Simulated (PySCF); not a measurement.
# C₄H₅BS: core binding energies at several levels of theory, part 3 of 4

PySCF 2.14.0. Atoms count from 0.

**7. Core-electron binding energies: HF, X2C**

The job: settings as JSON, then the geometry in Å.

```
{"job": {"kind": "xps", "xc": "HF"}, "charge": 0, "multiplicity": 1}
B      1.954045    -0.283943     0.332028
C      0.445218    -0.156981     0.107726
C     -0.572909    -1.083640     0.525354
C     -1.836229    -0.694645     0.187741
S     -1.824888     0.814909    -0.650285
C     -0.128568     0.923703    -0.548320
H      2.412587    -1.239355     0.915850
H      2.699014     0.576680    -0.078268
H     -0.354347    -2.009241     1.060431
H     -2.780240    -1.202797     0.381281
H      0.392784     1.780484    -0.976150
```

Method: delta-SCF UKS HF, pcX-2 on the ionised atom, pcseg-1 elsewhere, spin-free X2C.

Standard output:

```text
ground state, core basis on atom 0 (B), 144 functions
  cycle   1  E = -577.45283209  |g| = 4.44e-01
  cycle   2  E = -577.52452020  |g| = 1.97e-01
  cycle   3  E = -577.53513918  |g| = 7.09e-02
  cycle   4  E = -577.53717825  |g| = 1.26e-02
  cycle   5  E = -577.53726171  |g| = 5.57e-03
  cycle   6  E = -577.53728325  |g| = 2.43e-03
  cycle   7  E = -577.53728924  |g| = 6.87e-04
  cycle   8  E = -577.53728996  |g| = 2.22e-04
  E(ground) = -577.53728996 Eh
hole in B 1s of atom 0
  cycle   1  E = -569.93478968  |g| = 1.14e+00
  cycle   2  E = -570.06750078  |g| = 7.31e-01
  cycle   3  E = -570.32528517  |g| = 2.09e-01
  cycle   4  E = -570.35066153  |g| = 4.27e-02
  cycle   5  E = -570.35277636  |g| = 2.21e-02
  cycle   6  E = -570.35424794  |g| = 1.82e-02
  cycle   7  E = -570.35559388  |g| = 1.81e-02
  cycle   8  E = -570.35628747  |g| = 1.85e-02
  cycle   9  E = -570.35278296  |g| = 1.58e-02
  cycle  10  E = -570.34846522  |g| = 2.72e-02
  cycle  11  E = -570.34841097  |g| = 2.64e-02
  cycle  12  E = -570.34831662  |g| = 2.18e-02
  cycle  13  E = -570.34856633  |g| = 6.18e-03
  cycle  14  E = -570.34867322  |g| = 4.17e-03
  cycle  15  E = -570.34870649  |g| = 3.23e-03
  cycle  16  E = -570.34870955  |g| = 3.45e-03
  cycle  17  E = -570.34874104  |g| = 2.80e-03
  cycle  18  E = -570.34882202  |g| = 6.33e-03
  cycle  19  E = -570.34886638  |g| = 2.02e-03
  cycle  20  E = -570.34889089  |g| = 1.20e-03
  cycle  21  E = -570.34891250  |g| = 9.65e-04
  cycle  22  E = -570.34891931  |g| = 6.73e-04
  cycle  23  E = -570.34892216  |g| = 5.42e-04
  cycle  24  E = -570.34892355  |g| = 5.02e-04
  cycle  25  E = -570.34892459  |g| = 4.31e-04
  E(ion) = -570.34892459 Eh   <S^2> = 0.9722   hole on atom = 1.000   binding energy = 195.605 eV
ground state, core basis on atom 1 (C), 144 functions
  cycle   1  E = -577.54908984  |g| = 3.01e-02
  cycle   2  E = -577.54922411  |g| = 6.55e-03
  cycle   3  E = -577.54923468  |g| = 3.83e-03
  cycle   4  E = -577.54923874  |g| = 5.65e-04
  cycle   5  E = -577.54923891  |g| = 2.32e-04
  E(ground) = -577.54923891 Eh
hole in C 1s of atom 1
  cycle   1  E = -566.32100239  |g| = 1.51e+00
  cycle   2  E = -566.57297016  |g| = 9.43e-01
  cycle   3  E = -566.88643822  |g| = 1.53e-01
  cycle   4  E = -566.89752388  |g| = 4.13e-02
  cycle   5  E = -566.89880198  |g| = 1.96e-02
  cycle   6  E = -566.89944046  |g| = 1.16e-02
  cycle   7  E = -566.89989465  |g| = 7.33e-03
  cycle   8  E = -566.90012353  |g| = 5.67e-03
  cycle   9  E = -566.90029667  |g| = 4.50e-03
  cycle  10  E = -566.90049083  |g| = 3.44e-03
  cycle  11  E = -566.90064298  |g| = 2.50e-03
  cycle  12  E = -566.90073041  |g| = 1.64e-03
  cycle  13  E = -566.90076243  |g| = 1.05e-03
  cycle  14  E = -566.90077058  |g| = 8.04e-04
  cycle  15  E = -566.90077497  |g| = 6.62e-04
  cycle  16  E = -566.90077906  |g| = 5.40e-04
  cycle  17  E = -566.90078415  |g| = 3.44e-04
  E(ion) = -566.90078415 Eh   <S^2> = 0.8785   hole on atom = 1.000   binding energy = 289.759 eV
ground state, core basis on atom 2 (C), 144 functions
  cycle   1  E = -577.54911876  |g| = 2.86e-02
  cycle   2  E = -577.54922453  |g| = 6.37e-03
  cycle   3  E = -577.54923516  |g| = 3.39e-03
  cycle   4  E = -577.54923832  |g| = 6.50e-04
  cycle   5  E = -577.54923853  |g| = 2.98e-04
  E(ground) = -577.54923853 Eh
hole in C 1s of atom 2
  cycle   1  E = -566.29749083  |g| = 1.50e+00
  cycle   2  E = -566.55001706  |g| = 9.48e-01
  cycle   3  E = -566.86473021  |g| = 1.49e-01
  cycle   4  E = -566.87578032  |g| = 4.16e-02
  cycle   5  E = -566.87726944  |g| = 2.25e-02
  cycle   6  E = -566.87829104  |g| = 1.44e-02
  cycle   7  E = -566.87916988  |g| = 9.77e-03
  cycle   8  E = -566.87965219  |g| = 8.01e-03
  cycle   9  E = -566.88013604  |g| = 5.72e-03
  cycle  10  E = -566.88050220  |g| = 3.81e-03
  cycle  11  E = -566.88062812  |g| = 2.57e-03
  cycle  12  E = -566.88067511  |g| = 2.07e-03
  cycle  13  E = -566.88071274  |g| = 1.74e-03
  cycle  14  E = -566.88074285  |g| = 1.42e-03
  cycle  15  E = -566.88077101  |g| = 1.05e-03
  cycle  16  E = -566.88078709  |g| = 7.48e-04
  cycle  17  E = -566.88079565  |g| = 4.04e-04
  E(ion) = -566.88079565 Eh   <S^2> = 0.9570   hole on atom = 1.000   binding energy = 290.303 eV
ground state, core basis on atom 3 (C), 144 functions
  cycle   1  E = -577.55016552  |g| = 2.89e-02
  cycle   2  E = -577.55025878  |g| = 7.57e-03
  cycle   3  E = -577.55027036  |g| = 4.39e-03
  cycle   4  E = -577.55027521  |g| = 4.91e-04
  E(ground) = -577.55027521 Eh
hole in C 1s of atom 3
  cycle   1  E = -566.27693891  |g| = 1.50e+00
  cycle   2  E = -566.50293655  |g| = 1.01e+00
  cycle   3  E = -566.85650707  |g| = 1.50e-01
  cycle   4  E = -566.86838495  |g| = 4.61e-02
  cycle   5  E = -566.87009384  |g| = 2.32e-02
  cycle   6  E = -566.87122411  |g| = 1.44e-02
  cycle   7  E = -566.87204989  |g| = 9.24e-03
  cycle   8  E = -566.87243471  |g| = 7.45e-03
  cycle   9  E = -566.87285430  |g| = 5.73e-03
  cycle  10  E = -566.87318985  |g| = 4.00e-03
  cycle  11  E = -566.87337433  |g| = 2.65e-03
  cycle  12  E = -566.87344531  |g| = 1.39e-03
  cycle  13  E = -566.87346273  |g| = 6.57e-04
  cycle  14  E = -566.87346492  |g| = 3.43e-04
  E(ion) = -566.87346492 Eh   <S^2> = 0.9487   hole on atom = 1.000   binding energy = 290.531 eV
ground state, core basis on atom 4 (S), 155 functions
  cycle   1  E = -577.68591219  |g| = 1.01e-01
  cycle   2  E = -577.68621681  |g| = 1.34e-02
  cycle   3  E = -577.68624352  |g| = 6.45e-03
  cycle   4  E = -577.68625382  |g| = 1.56e-03
  cycle   5  E = -577.68625489  |g| = 5.57e-04
  cycle   6  E = -577.68625507  |g| = 1.26e-04
  E(ground) = -577.68625507 Eh
hole in S 1s of atom 4
  cycle   1  E = -485.40133836  |g| = 5.05e+00
  cycle   2  E = -486.38543893  |g| = 1.19e+00
  cycle   3  E = -486.56325164  |g| = 2.14e-01
  cycle   4  E = -486.58188702  |g| = 7.24e-02
  cycle   5  E = -486.58463295  |g| = 1.26e-02
  cycle   6  E = -486.58476320  |g| = 4.79e-03
  cycle   7  E = -486.58479670  |g| = 1.96e-03
  cycle   8  E = -486.58480374  |g| = 9.82e-04
  cycle   9  E = -486.58480560  |g| = 3.63e-04
  E(ion) = -486.58480560 Eh   <S^2> = 0.7538   hole on atom = 1.000   binding energy = 2478.997 eV
hole in S 2p of atom 4
  cycle   1  E = -571.00931738  |g| = 1.50e+00
  cycle   2  E = -571.33732277  |g| = 6.14e-01
  cycle   3  E = -571.43298631  |g| = 8.95e-02
  cycle   4  E = -571.43725907  |g| = 3.90e-02
  cycle   5  E = -571.43815683  |g| = 8.52e-03
  cycle   6  E = -571.43826184  |g| = 4.18e-03
  cycle   7  E = -571.43829671  |g| = 1.99e-03
  cycle   8  E = -571.43830755  |g| = 1.39e-03
  cycle   9  E = -571.43831599  |g| = 1.10e-03
  cycle  10  E = -571.43832426  |g| = 8.99e-04
  cycle  11  E = -571.43833165  |g| = 7.15e-04
  cycle  12  E = -571.43833703  |g| = 6.09e-04
  cycle  13  E = -571.43833938  |g| = 6.17e-04
  cycle  14  E = -571.43833854  |g| = 5.98e-04
  cycle  15  E = -571.43833367  |g| = 3.95e-04
  E(ion) = -571.43833367 Eh   <S^2> = 0.7646   hole on atom = 1.001   binding energy = 170.015 eV
  2p3/2 = 169.632 eV   2p1/2 = 170.817 eV
ground state, core basis on atom 5 (C), 144 functions
  cycle   1  E = -577.54948351  |g| = 3.01e-02
  cycle   2  E = -577.54964241  |g| = 8.34e-03
  cycle   3  E = -577.54966114  |g| = 4.72e-03
  cycle   4  E = -577.54966806  |g| = 8.24e-04
  cycle   5  E = -577.54966861  |g| = 3.44e-04
  E(ground) = -577.54966861 Eh
hole in C 1s of atom 5
  cycle   1  E = -566.25710327  |g| = 1.50e+00
  cycle   2  E = -566.44030452  |g| = 1.07e+00
  cycle   3  E = -566.84404632  |g| = 1.60e-01
  cycle   4  E = -566.85817935  |g| = 5.31e-02
  cycle   5  E = -566.86046784  |g| = 2.64e-02
  cycle   6  E = -566.86205642  |g| = 1.68e-02
  cycle   7  E = -566.86326338  |g| = 1.20e-02
  cycle   8  E = -566.86389936  |g| = 1.09e-02
  cycle   9  E = -566.86466061  |g| = 9.69e-03
  cycle  10  E = -566.86596714  |g| = 7.69e-03
  cycle  11  E = -566.86682369  |g| = 4.86e-03
  cycle  12  E = -566.86704824  |g| = 2.75e-03
  cycle  13  E = -566.86712265  |g| = 1.21e-03
  cycle  14  E = -566.86712361  |g| = 8.76e-04
  cycle  15  E = -566.86712876  |g| = 3.00e-04
  E(ion) = -566.86712876 Eh   <S^2> = 1.1463   hole on atom = 1.000   binding energy = 290.687 eV
```

Wall time 67 s (1 thread of Arm Neoverse N1, shared host); peak memory 0.56 GiB.

The holes in one table. −ε is the ground-state orbital energy:

```csv
hole,stands for,environment,ΔSCF (eV; 2p as the shell's mean),−ε (eV),⟨S²⟩
B1s on B0,B0,"boron bonded to C, 2 H",195.61 (doubtful),206.9,0.972
C1s on C1,C1,substituted aromatic carbon,289.76 (doubtful),305.5,0.879
C1s on C2,C2,aromatic CH,290.30 (doubtful),306.2,0.957
C1s on C3,C3,aromatic CH next to the ring sulfur,290.53 (doubtful),306.8,0.949
S1s on S4,S4,aromatic ring sulfur,2479.00,2511.2,0.754
S2p on S4,S4,aromatic ring sulfur,170.03,181.7,0.765
C1s on C5,C5,aromatic CH next to the ring sulfur,290.69 (doubtful),307.3,1.146
```

Doubtful: the ion did not converge, its hole moved, or its ⟨S²⟩ is well above 0.75.

With the spin-orbit splitting: S4 2p3/2 169.63, 2p1/2 170.82 eV. The table gives each 2p level as the mean over the whole 2p shell (two parts 2p3/2, one part 2p1/2), which differs a little from the single hole in the log.

**8. Core holes by ΔSCF: SCAN, X2C**

Settings changed since step 7:

```diff
@@ -1,2 +1,2 @@
-{"job": {"kind": "xps", "xc": "HF"}, "charge": 0, "multiplicity": 1}
+{"job": {"kind": "xps", "basis": "pcX-1"}, "charge": 0, "multiplicity": 1}
 B      1.954045    -0.283943     0.332028
```

With the program's defaults for keys left out, this is: delta-SCF UKS SCAN, pcX-1 on the ionised atom, pcseg-1 elsewhere, spin-free X2C.

Standard output:

```text
ground state, core basis on atom 0 (B), 123 functions
  cycle   1  E = -579.29480087  |g| = 4.28e-01
  cycle   2  E = -579.13783970  |g| = 8.13e-01
  cycle   3  E = -579.34425199  |g| = 1.49e-01
  cycle   4  E = -579.35075204  |g| = 5.41e-02
  cycle   5  E = -579.35149155  |g| = 1.89e-02
  cycle   6  E = -579.35158954  |g| = 5.33e-03
  cycle   7  E = -579.35159659  |g| = 1.88e-03
  cycle   8  E = -579.35159819  |g| = 1.23e-03
  cycle   9  E = -579.35159790  |g| = 3.32e-04
  E(ground) = -579.37513896 Eh
hole in B 1s of atom 0
  cycle   1  E = -571.75142114  |g| = 1.15e+00
  cycle   2  E = -570.05587225  |g| = 1.88e+00
  cycle   3  E = -571.90474080  |g| = 6.16e-01
  cycle   4  E = -572.11346397  |g| = 3.20e-01
  cycle   5  E = -572.16299734  |g| = 1.75e-01
  cycle   6  E = -572.18017487  |g| = 5.28e-02
  cycle   7  E = -572.18202965  |g| = 4.62e-02
  cycle   8  E = -572.18352034  |g| = 2.22e-02
  cycle   9  E = -572.18445527  |g| = 2.57e-02
  cycle  10  E = -572.18528467  |g| = 1.73e-02
  cycle  11  E = -572.18564244  |g| = 8.01e-03
  cycle  12  E = -572.18577258  |g| = 4.23e-03
  cycle  13  E = -572.18582993  |g| = 2.41e-03
  cycle  14  E = -572.18584076  |g| = 2.24e-03
  cycle  15  E = -572.18584579  |g| = 6.58e-04
  cycle  16  E = -572.18584539  |g| = 2.92e-04
  E(ion) = -572.20978352 Eh   <S^2> = 1.1772   hole on atom = 1.000   binding energy = 194.979 eV
ground state, core basis on atom 1 (C), 123 functions
  cycle   1  E = -579.35357518  |g| = 3.21e-02
  cycle   2  E = -579.35324606  |g| = 4.63e-02
  cycle   3  E = -579.35373323  |g| = 1.07e-02
  cycle   4  E = -579.35375536  |g| = 7.16e-03
  cycle   5  E = -579.35377508  |g| = 1.03e-03
  cycle   6  E = -579.35377449  |g| = 3.08e-04
  E(ground) = -579.37639937 Eh
hole in C 1s of atom 1
  cycle   1  E = -568.11100458  |g| = 1.52e+00
  cycle   2  E = -566.87387534  |g| = 2.10e+00
  cycle   3  E = -568.43551154  |g| = 6.51e-01
  cycle   4  E = -568.52069304  |g| = 5.22e-01
  cycle   5  E = -568.68431132  |g| = 1.27e-01
  cycle   6  E = -568.68884713  |g| = 8.23e-02
  cycle   7  E = -568.69295532  |g| = 1.23e-02
  cycle   8  E = -568.69306024  |g| = 5.95e-03
  cycle   9  E = -568.69310277  |g| = 3.49e-03
  cycle  10  E = -568.69313210  |g| = 2.54e-03
  cycle  11  E = -568.69314860  |g| = 1.99e-03
  cycle  12  E = -568.69316007  |g| = 8.46e-04
  cycle  13  E = -568.69316173  |g| = 3.02e-04
  E(ion) = -568.71509230 Eh   <S^2> = 0.7829   hole on atom = 1.000   binding energy = 290.109 eV
ground state, core basis on atom 2 (C), 123 functions
  cycle   1  E = -579.35361745  |g| = 4.64e-02
  cycle   2  E = -579.35288780  |g| = 7.02e-02
  cycle   3  E = -579.35409571  |g| = 4.90e-03
  cycle   4  E = -579.35409937  |g| = 4.12e-03
  cycle   5  E = -579.35410439  |g| = 1.29e-03
  cycle   6  E = -579.35410458  |g| = 4.87e-04
  E(ground) = -579.37648919 Eh
hole in C 1s of atom 2
  cycle   1  E = -568.09375468  |g| = 1.51e+00
  cycle   2  E = -566.90781427  |g| = 2.07e+00
  cycle   3  E = -568.43739905  |g| = 6.27e-01
  cycle   4  E = -568.52109115  |g| = 4.93e-01
  cycle   5  E = -568.67139160  |g| = 1.07e-01
  cycle   6  E = -568.67424314  |g| = 7.00e-02
  cycle   7  E = -568.67721901  |g| = 1.76e-02
  cycle   8  E = -568.67742767  |g| = 7.09e-03
  cycle   9  E = -568.67748422  |g| = 4.86e-03
  cycle  10  E = -568.67752498  |g| = 3.15e-03
  cycle  11  E = -568.67754844  |g| = 1.82e-03
  cycle  12  E = -568.67755974  |g| = 8.53e-04
  cycle  13  E = -568.67756179  |g| = 4.56e-04
  E(ion) = -568.69962029 Eh   <S^2> = 0.7923   hole on atom = 1.000   binding energy = 290.532 eV
ground state, core basis on atom 3 (C), 123 functions
  cycle   1  E = -579.35269436  |g| = 5.14e-02
  cycle   2  E = -579.35061784  |g| = 1.00e-01
  cycle   3  E = -579.35322523  |g| = 1.51e-02
  cycle   4  E = -579.35328505  |g| = 7.37e-03
  cycle   5  E = -579.35330061  |g| = 1.56e-03
  cycle   6  E = -579.35330261  |g| = 7.36e-04
  cycle   7  E = -579.35330131  |g| = 1.83e-04
  E(ground) = -579.37593967 Eh
hole in C 1s of atom 3
  cycle   1  E = -568.07061684  |g| = 1.52e+00
  cycle   2  E = -566.59236233  |g| = 2.21e+00
  cycle   3  E = -568.41747413  |g| = 6.51e-01
  cycle   4  E = -568.49285876  |g| = 5.16e-01
  cycle   5  E = -568.65517927  |g| = 1.21e-01
  cycle   6  E = -568.66169134  |g| = 4.53e-02
  cycle   7  E = -568.66270935  |g| = 2.13e-02
  cycle   8  E = -568.66297177  |g| = 8.96e-03
  cycle   9  E = -568.66303891  |g| = 5.54e-03
  cycle  10  E = -568.66310028  |g| = 3.57e-03
  cycle  11  E = -568.66314796  |g| = 2.26e-03
  cycle  12  E = -568.66316964  |g| = 1.43e-03
  cycle  13  E = -568.66317530  |g| = 5.75e-04
  cycle  14  E = -568.66317560  |g| = 2.21e-04
  E(ion) = -568.68599647 Eh   <S^2> = 0.7994   hole on atom = 1.000   binding energy = 290.888 eV
ground state, core basis on atom 4 (S), 135 functions
  cycle   1  E = -579.49774059  |g| = 2.63e-01
  cycle   2  E = -579.49668637  |g| = 7.53e-02
  cycle   3  E = -579.49366553  |g| = 1.28e-01
  cycle   4  E = -579.49827007  |g| = 1.70e-02
  cycle   5  E = -579.49833551  |g| = 8.45e-03
  cycle   6  E = -579.49835655  |g| = 1.23e-03
  cycle   7  E = -579.49835586  |g| = 3.81e-04
  E(ground) = -579.50483145 Eh
hole in S 1s of atom 4
  cycle   1  E = -487.21284514  |g| = 5.08e+00
  cycle   2  E = -485.21565109  |g| = 2.71e+00
  cycle   3  E = -470.82035275  |g| = 4.20e+00
  cycle   4  E = -488.24869750  |g| = 5.52e-01
  cycle   5  E = -488.37221939  |g| = 3.16e-01
  cycle   6  E = -488.41680771  |g| = 1.52e-01
  cycle   7  E = -488.42568589  |g| = 9.02e-02
  cycle   8  E = -488.43022583  |g| = 2.14e-02
  cycle   9  E = -488.43047890  |g| = 6.74e-03
  cycle  10  E = -488.43049848  |g| = 2.74e-03
  cycle  11  E = -488.43050234  |g| = 5.07e-04
  cycle  12  E = -488.43050218  |g| = 1.30e-04
  E(ion) = -488.42984537 Eh   <S^2> = 0.7515   hole on atom = 1.000   binding energy = 2478.277 eV
hole in S 2p of atom 4
  cycle   1  E = -572.76394533  |g| = 1.52e+00
  cycle   2  E = -570.56935979  |g| = 1.99e+00
  cycle   3  E = -571.86806560  |g| = 1.25e+00
  cycle   4  E = -573.17483958  |g| = 2.34e-01
  cycle   5  E = -573.18391075  |g| = 2.10e-01
  cycle   6  E = -573.20340781  |g| = 8.49e-02
  cycle   7  E = -573.20686733  |g| = 4.00e-02
  cycle   8  E = -573.20774953  |g| = 9.30e-03
  cycle   9  E = -573.20779573  |g| = 3.87e-03
  cycle  10  E = -573.20780318  |g| = 1.27e-03
  cycle  11  E = -573.20780505  |g| = 5.78e-04
  cycle  12  E = -573.20780488  |g| = 4.45e-04
  E(ion) = -573.22082863 Eh   <S^2> = 0.7541   hole on atom = 1.001   binding energy = 170.996 eV
  2p3/2 = 170.452 eV   2p1/2 = 171.681 eV
ground state, core basis on atom 5 (C), 123 functions
  cycle   1  E = -579.35225402  |g| = 6.04e-02
  cycle   2  E = -579.34896857  |g| = 1.20e-01
  cycle   3  E = -579.35303707  |g| = 2.06e-02
  cycle   4  E = -579.35315277  |g| = 7.16e-03
  cycle   5  E = -579.35316549  |g| = 2.28e-03
  cycle   6  E = -579.35316620  |g| = 5.95e-04
  cycle   7  E = -579.35316743  |g| = 1.67e-04
  E(ground) = -579.37571053 Eh
hole in C 1s of atom 5
  cycle   1  E = -568.06094980  |g| = 1.52e+00
  cycle   2  E = -566.61307375  |g| = 2.21e+00
  cycle   3  E = -568.42522369  |g| = 6.43e-01
  cycle   4  E = -568.47314970  |g| = 5.37e-01
  cycle   5  E = -568.65248895  |g| = 1.22e-01
  cycle   6  E = -568.65921315  |g| = 4.41e-02
  cycle   7  E = -568.65980194  |g| = 3.09e-02
  cycle   8  E = -568.66045115  |g| = 7.50e-03
  cycle   9  E = -568.66052245  |g| = 4.56e-03
  cycle  10  E = -568.66059192  |g| = 3.18e-03
  cycle  11  E = -568.66064272  |g| = 2.33e-03
  cycle  12  E = -568.66066754  |g| = 1.79e-03
  cycle  13  E = -568.66067644  |g| = 8.46e-04
  cycle  14  E = -568.66067879  |g| = 2.83e-04
  E(ion) = -568.68355942 Eh   <S^2> = 0.8081   hole on atom = 1.000   binding energy = 290.948 eV
```

It took 65 s on 1 thread of Arm Neoverse N1, shared host; peak memory 0.56 GiB.

Binding energies by hole, beside the orbital energy of the ground state; the difference holds orbital relaxation and, for a density functional, its self-interaction error:

```
     hole  stands for                          environment  ΔSCF (eV; 2p as the shell's mean)  −ε (eV)   ⟨S²⟩
B1s on B0          B0               boron bonded to C, 2 H                  194.98 (doubtful)    179.9  1.177
C1s on C1          C1          substituted aromatic carbon                             290.11    273.6  0.783
C1s on C2          C2                          aromatic CH                             290.53    274.0  0.792
C1s on C3          C3  aromatic CH next to the ring sulfur                             290.89    274.6  0.799
S1s on S4          S4                 aromatic ring sulfur                            2478.28   2416.2  0.751
S2p on S4          S4                 aromatic ring sulfur                             170.86    159.4  0.754
C1s on C5          C5  aromatic CH next to the ring sulfur                             290.95    274.9  0.808
```

Doubtful: the ion did not converge, its hole moved, or its ⟨S²⟩ is well above 0.75.

With the spin-orbit splitting: S4 2p3/2 170.45, 2p1/2 171.68 eV. The table gives each 2p level as the mean over the whole 2p shell (two parts 2p3/2, one part 2p1/2), which differs a little from the single hole in the log.

[end of part 3 of 4]
